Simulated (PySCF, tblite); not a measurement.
# C6H11ClO2Si: geometry, infrared bands and NMR shifts

What infrared bands and NMR shifts should C6H11ClO2Si (`CC(=O)/C(=C/O[SiH3])[C@@H](C)Cl`) show?

Programs: tblite 0.8.0 and PySCF 2.14.0, with density-fitted response routines of our own. Each step states its level of theory. These are calculated values for one molecule in the gas phase, unless marked as measured. Atoms are numbered from 0 throughout.

## Step 1: Starting geometry

21 atoms, charge 0, multiplicity 1; geometry from: force field or distance geometry start.

Bonds of the start (Å): C0–C1 1.51, C1–O2 1.26, C1–C3 1.48, C3–C4 1.33, C4–O5 1.37, O5–Si6 1.73, C3–C7 1.45, C7–C8 1.47, C7–Cl9 1.80, C0–H10 1.12, C0–H11 1.09, C0–H12 1.12, C4–H13 1.10, Si6–H14 1.48, Si6–H15 1.45, Si6–H16 1.48, C7–H17 1.10, C8–H18 1.14, C8–H19 1.13, C8–H20 1.09.

## Step 2: Optimising the geometry with GFN2-xTB

Job settings and geometry (Å):

```
{"job": {"kind": "relax", "xc": "GFN2-xTB", "basis": "xTB"}, "charge": 0, "multiplicity": 1}
C      2.594100    -1.239900    -0.062600
C      2.082900     0.165800    -0.235100
O      2.883600     1.123400    -0.421700
C      0.629100     0.413300    -0.157600
C     -0.156700    -0.640600     0.069300
O     -1.519600    -0.485300     0.141100
Si    -2.412100    -1.809600     0.816400
C      0.184500     1.789900    -0.309300
C     -1.259300     2.072300    -0.243800
Cl     0.879300     2.640000     1.113900
H      2.196800    -1.860500    -0.903700
H      3.685100    -1.237300    -0.068400
H      2.191000    -1.613900     0.907600
H      0.262900    -1.647900     0.173000
H     -2.385000    -1.673200     2.287400
H     -3.799000    -1.869600     0.385200
H     -1.729900    -3.084000     0.476800
H      0.676500     2.249600    -1.181600
H     -1.378600     3.169800    -0.512900
H     -1.692400     1.996800     0.798900
H     -1.942200     1.558000    -0.918600
```

Run with:

```
$ OMP_NUM_THREADS=1 python probes_run.py task.json out
```

One launch serves the whole session: the jobs run in the order shown.

**Question.** This job is followed by: GFN2-xTB harmonic vibrations, gas phase; GIAO PBE0/pcSseg-1 NMR shielding, non-relativistic, gas phase. Predict these results of the whole session: strongest single infrared mode (GFN2-xTB); zero-point energy (GFN2-xTB); 13C shifts against TMS (PBE0/pcSseg-1); 1H shifts against TMS (PBE0/pcSseg-1, means over atoms taken as alike); 17O shifts against H2O (PBE0/pcSseg-1); 29Si shifts against TMS (PBE0/pcSseg-1); 35Cl shifts against HCl (PBE0/pcSseg-1).

**Answer**, as computed:

| quantity | value |
| --- | --- |
| strongest single infrared mode (GFN2-xTB) | 1632 cm⁻¹, 520 km/mol |
| zero-point energy (GFN2-xTB) | 95.9 kcal/mol |
| 13C shifts against TMS (PBE0/pcSseg-1) | 195.9, 163.8, 137.2, 54.4, 26.3, 24.8 ppm |
| 1H shifts against TMS (PBE0/pcSseg-1, means over atoms taken as alike) | 7.41, 5.53, 5.18, 2.26, 1.63 ppm |
| 17O shifts against H2O (PBE0/pcSseg-1) | 644.3, 126.5 ppm |
| 29Si shifts against TMS (PBE0/pcSseg-1) | -32.0 ppm |
| 35Cl shifts against HCl (PBE0/pcSseg-1) | 180 ppm |

What this shows: Relaxing lowered the energy by 0.915 eV in 161 steps; the close pair that moved most is O5–Si6, from 1.734 to 1.638 Å. No mode is imaginary among the 57: a minimum at this level. The strongest single mode, at 1632 cm⁻¹, moves mainly C3 and C4. GFN2-xTB is a fitted tight-binding method: band positions and strengths are rough. Its intensities can rank the bands wrongly. C1 (ketone carbonyl carbon) lies farthest downfield among carbon, at 195.9 ppm; low-lying n→π* states of the double bond to the heteroatom give a large paramagnetic term (-254 ppm). The most deshielded hydrogen is H13 (hydrogen on an alkene carbon bearing oxygen), at 7.41 ppm: attached to an sp2 carbon and in the plane of the double bond. At PBE0/pcSseg-1: The largest span, 1237 ppm, is at O2, where the paramagnetic term is -708 ppm.

Wall times with 21 atoms in the input: PBE0/pcSseg-1 NMR shielding in PySCF, 67 s, on one thread of Arm Neoverse V1. The hosts were shared, so the times are rough.
